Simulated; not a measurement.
# CH2BNO: the cost of one run

Computed with an electronic-structure code, driven from Python. Level of theory: r2SCAN+D4/def2-SVP.

**1. The system**

Bond lengths: B1–O2 1.422 Å, O2–C3 1.356 Å, C3–N4 1.190 Å, B1–H5 1.208 Å, B1–H6 1.250 Å. Angles: B1–O2–C3 118.4°, O2–B1–H5 124.7°, O2–B1–H6 120.6°, H5–B1–H6 114.8°, O2–C3–N4 173.8°.

No structure file is read: the coordinates are typed or built in the script.

**2. The script**

The input, run_scan.py:

```python
'''Stretching a bond of CH2BNO, the rest held rigid.'''

from dataclasses import dataclass

import dft as az
import matplotlib.pyplot as plt
import numpy as np


@dataclass
class Settings:
    basis: str = 'def2-SVP'
    functional: str = 'r2SCAN'
    vdw: str = 'd4'


cfg = Settings()

system = (
    az.Crystal.molecule()
    .atom('B', (-0.5503, 0.7856, -0.144))
    .atom('O', (0.3672, 0.1237, 0.7181))
    .atom('C', (0.8354, -1.0939, 0.3488))
    .atom('N', (1.3638, -2.1197, 0.0579))
    .atom('H', (-0.9539, 0.3384, -1.1912))
    .atom('H', (-1.02, 1.9019, 0.1642))
)

symbols = [site.symbol for site in system.cartesian_sites]
start = np.array([site.position_ang for site in system.cartesian_sites])
axis = (start[1] - start[0]) / np.linalg.norm(start[1] - start[0])
moving = [1, 2, 3]
lengths, energies = [1.252, 1.309, 1.365, 1.422, 1.479, 1.536, 1.593, 1.678], []
for length in lengths:
    xyz = start.copy()
    xyz[moving] += (length - np.linalg.norm(start[1] - start[0])) * axis
    point = az.Crystal.molecule()
    for symbol, place in zip(symbols, xyz):
        point = point.atom(symbol, place.tolist())
    job = point.calculation()
    job = job.basis(gaussian=cfg.basis)
    job = job.functional(cfg.functional, dispersion=cfg.vdw)
    report = job.run().report
    energies.append(report['free_energy_ev'])
    print(f'r = {length:6.3f} A  E = {energies[-1]:.5f} eV  <S^2> = {abs(report["mean_field"]["state"]["spin_squared"]):.3f}')

# quartic fit about the minimum
fit = np.polynomial.Polynomial.fit(lengths, np.array(energies) - min(energies), 4).convert()
roots = [r.real for r in fit.deriv().roots() if abs(r.imag) < 1e-9 and fit.deriv(2)(r.real) > 0]
r_e = min(roots, key=lambda r: abs(r - lengths[int(np.argmin(energies))]))
print(f'minimum of the fit at {r_e:.4f} A, force constant {fit.deriv(2)(r_e):.2f} eV/A^2')
plt.figure(figsize=(4.5, 3))
plt.plot(lengths, np.array(energies) - min(energies), 'o-')
plt.xlabel('bond length (A)')
plt.ylabel('E - E(min) (eV)')
plt.tight_layout()
plt.savefig('scan.png', dpi=100)
```

**3. The run**

Run with:

```console
python run_scan.py
```

**Question.** How long does this script take on 1 thread of Arm Neoverse V2, shared host, and how much memory does it need?

About 18 s, with a peak of 0.21 GiB.
